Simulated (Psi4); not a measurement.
**KCl (SMILES [Cl][K]): PBE0/def2-TZVPPD**

Aim: the vertical singlet–triplet gap of KCl at PBE0/def2-TZVPPD, from 2 runs. 

Program for the calculation: Psi4 1.11.

3 further runs of the same task are left out: 3 that didn't finish.

## Step 1: The molecule

KCl has 2 atoms, charge 0, and is taken as a singlet. SMILES: `[Cl][K]`. The shape is that of a PBE0-D4/def2-TZVP optimisation.

Bond lengths: Cl1–K2 2.684 Å.

## Step 2: The energy at PBE0/def2-TZVPPD

clk.in reads:

```
memory 1600 MB

molecule {
  Cl     1.142550    -0.405560     0.575750
  K     -1.142550     0.405560    -0.575750
  symmetry c1
}

set globals {
  basis                def2-TZVPPD
  puream               true
  e_convergence        1e-09
  d_convergence        1e-08
  scf_type             pk
  dft_radial_points    99
  dft_spherical_points 590
}

e_tot, wfn = energy('pbe0', return_wfn=True)
oeprop(wfn, 'LOWDIN_CHARGES', 'DIPOLE', 'MAYER_INDICES')
```

On the command line:

```console
psi4 -n 1 clk.in clk.out
```

clk.out:

```text
[...]
  Running in c1 symmetry.
[...]
  Nuclear repulsion =   63.675166553815146
[...]
  Multiplicity = 1
[...]
  Nalpha       = 18
  Nbeta        = 18
[...]
    Number of basis functions: 87
[...]
   @RKS iter   1: -1059.78989605623156   -3.04865e-01   5.41714e-03 ADIIS/DIIS
[...]
   @RKS iter  10: -1059.89295579903387   -2.18279e-11   8.40111e-09 DIIS
[...]
    Orbital Energies [Eh]
    ---------------------
    Doubly Occupied:
       1A   -130.003106     2A   -101.561792     3A    -13.298982
       4A    -10.611750     5A    -10.611750     6A    -10.611158
       7A     -9.387997     8A     -7.116785     9A     -7.116549
      10A     -7.116549    11A     -1.417998    12A     -0.775380
      13A     -0.774926    14A     -0.774926    15A     -0.682141
      16A     -0.231339    17A     -0.222733    18A     -0.222733
[...]
  @RKS Final Energy: -1059.89295579903387
   => Energetics <=
    Nuclear Repulsion Energy =             63.6751665538151457
    One-Electron Energy =               -1589.2844530155773555
    Two-Electron Energy =                 512.1258909073798122
    DFT Exchange-Correlation Energy =     -46.4095602446514306
    Empirical Dispersion Energy =           0.0000000000000000
    VV10 Nonlocal Energy =                  0.0000000000000000
    Total Energy =                      -1059.8929557990338708
[...]
 Multipole Moments:
 ------------------------------------------------------------------------------------
     Multipole            Electronic (a.u.)      Nuclear  (a.u.)        Total (a.u.)
 ------------------------------------------------------------------------------------
 L = 1.  Multiply by 2.5417464519 to convert [e a0] to [Debye]
 Dipole X            :          0.0000000           -0.0000000            0.0000000
 Dipole Y            :          0.0000000           -0.0000000            0.0000000
 Dipole Z            :         -3.9103414           -0.1389513           -4.0492927
 Magnitude           :                                                    4.0492927
[...]
```

Run time: 6.6 s. Hardware: 1 thread of Intel Xeon Platinum 8488C (Sapphire Rapids), shared host; peak memory 0.57 GiB.

## Step 3: The triplet at the same level

job.in reads:

```
memory 1600 MB

molecule system {
  0 3
  Cl
  K 1 R2

  R2 = 2.684316
  symmetry c1
  no_reorient
  no_com
}

set {
  reference uks
  puream true
  e_convergence 1e-09
  d_convergence 1e-08
  scf_type pk
  dft_radial_points 99
  dft_spherical_points 590
  maxiter 100
}

result, w = energy("pbe0/def2-TZVPPD", return_wfn=True)
oeprop(w, "WIBERG_LOWDIN_INDICES", "QUADRUPOLE", "MULLIKEN_CHARGES")
```

On the command line:

```console
psi4 -i job.in -o job.out -n 1
```

job.out:

```text
[...]
  Running in c1 symmetry.
[...]
  Nuclear repulsion =   63.675155624900356
[...]
  Multiplicity = 3
[...]
  Nalpha       = 19
  Nbeta        = 17
[...]
    Number of basis functions: 87
[...]
   @UKS iter   1: -1059.70422802022449   -2.19167e-01   2.90005e-03 ADIIS/DIIS
[...]
   @UKS iter  15: -1059.72085103933841   -1.13005e-10   1.47488e-09 DIIS
[...]
   @S^2 Observed:                2.004120625E+00
[...]
    Orbital Energies [Eh]
    ---------------------
    Alpha Occupied:
       1A   -129.988985     2A   -101.798770     3A    -13.286178
       4A    -10.598545     5A    -10.598444     6A    -10.598102
       7A     -9.622454     8A     -7.368459     9A     -7.345257
      10A     -7.345066    11A     -1.408414    12A     -0.921939
      13A     -0.764272    14A     -0.763109    15A     -0.762559
      16A     -0.472556    17A     -0.417667    18A     -0.413160
      19A     -0.100772
    Alpha Virtual:
      20A     -0.025382    21A     -0.022393    22A     -0.018549
      23A      0.022960    24A      0.034660    25A      0.040532
[...]
  @UKS Final Energy: -1059.72085103933841
   => Energetics <=
    Nuclear Repulsion Energy =             63.6751556249003556
    One-Electron Energy =               -1585.6803828608153708
    Two-Electron Energy =                 508.5706512283380221
    DFT Exchange-Correlation Energy =     -46.2862750317613418
    Empirical Dispersion Energy =           0.0000000000000000
    VV10 Nonlocal Energy =                  0.0000000000000000
    Total Energy =                      -1059.7208510393384131
[...]
 Multipole Moments:
 ------------------------------------------------------------------------------------
     Multipole            Electronic (a.u.)      Nuclear  (a.u.)        Total (a.u.)
 ------------------------------------------------------------------------------------
 L = 1.  Multiply by 2.5417464519 to convert [e a0] to [Debye]
 Dipole X            :         -0.0000001            0.0000000           -0.0000001
 Dipole Y            :         -0.0000002            0.0000000           -0.0000002
 Dipole Z            :         -1.0241865            0.1389513           -0.8852352
 Magnitude           :                                                    0.8852352
 L = 2.  Multiply by 1.3450342976 to convert [e a0^2] to [Debye ang]
 Quadrupole XX       :        -26.6725387            0.0000000          -26.6725387
 Quadrupole XY       :          0.5305147            0.0000000            0.5305147
[...]
  Mulliken Charges: (a.u.)
   Center  Symbol    Alpha    Beta     Spin     Total
       1    CL     8.96701  7.98424  0.98276  0.04875
       2     K    10.03299  9.01576  1.01724 -0.04875
   Total alpha = 19.00000, Total beta = 17.00000, Total charge =  0.00000
  Wiberg Bond Indices using Orthogonal Lowdin Orbitals:
  Total Bond Index:
  Irrep: 1 Size: 2 x 2
                 1                   2
[...]
```

Wall time 9.9 s (1 thread of Intel Xeon Platinum 8488C (Sapphire Rapids), shared host); peak memory 0.57 GiB.

## Step 4: Outcome

At PBE0/def2-TZVPPD:

```
                                        quantity           value
                           singlet: total energy  -1059.89296 Eh
                          singlet: dipole moment         10.29 D
                            singlet: HOMO energy        -6.06 eV
                            singlet: LUMO energy        -1.34 eV
                          singlet: HOMO–LUMO gap         4.72 eV
                           triplet: total energy  -1059.72085 Eh
                          triplet: dipole moment          2.25 D
     triplet: HOMO energy (highest over α and β)        -2.74 eV
                                   triplet: ⟨S²⟩           2.004
vertical energy of the triplet above the singlet        4.683 eV
```

At this shape the triplet lies 4.68 eV (108 kcal/mol) above the singlet.
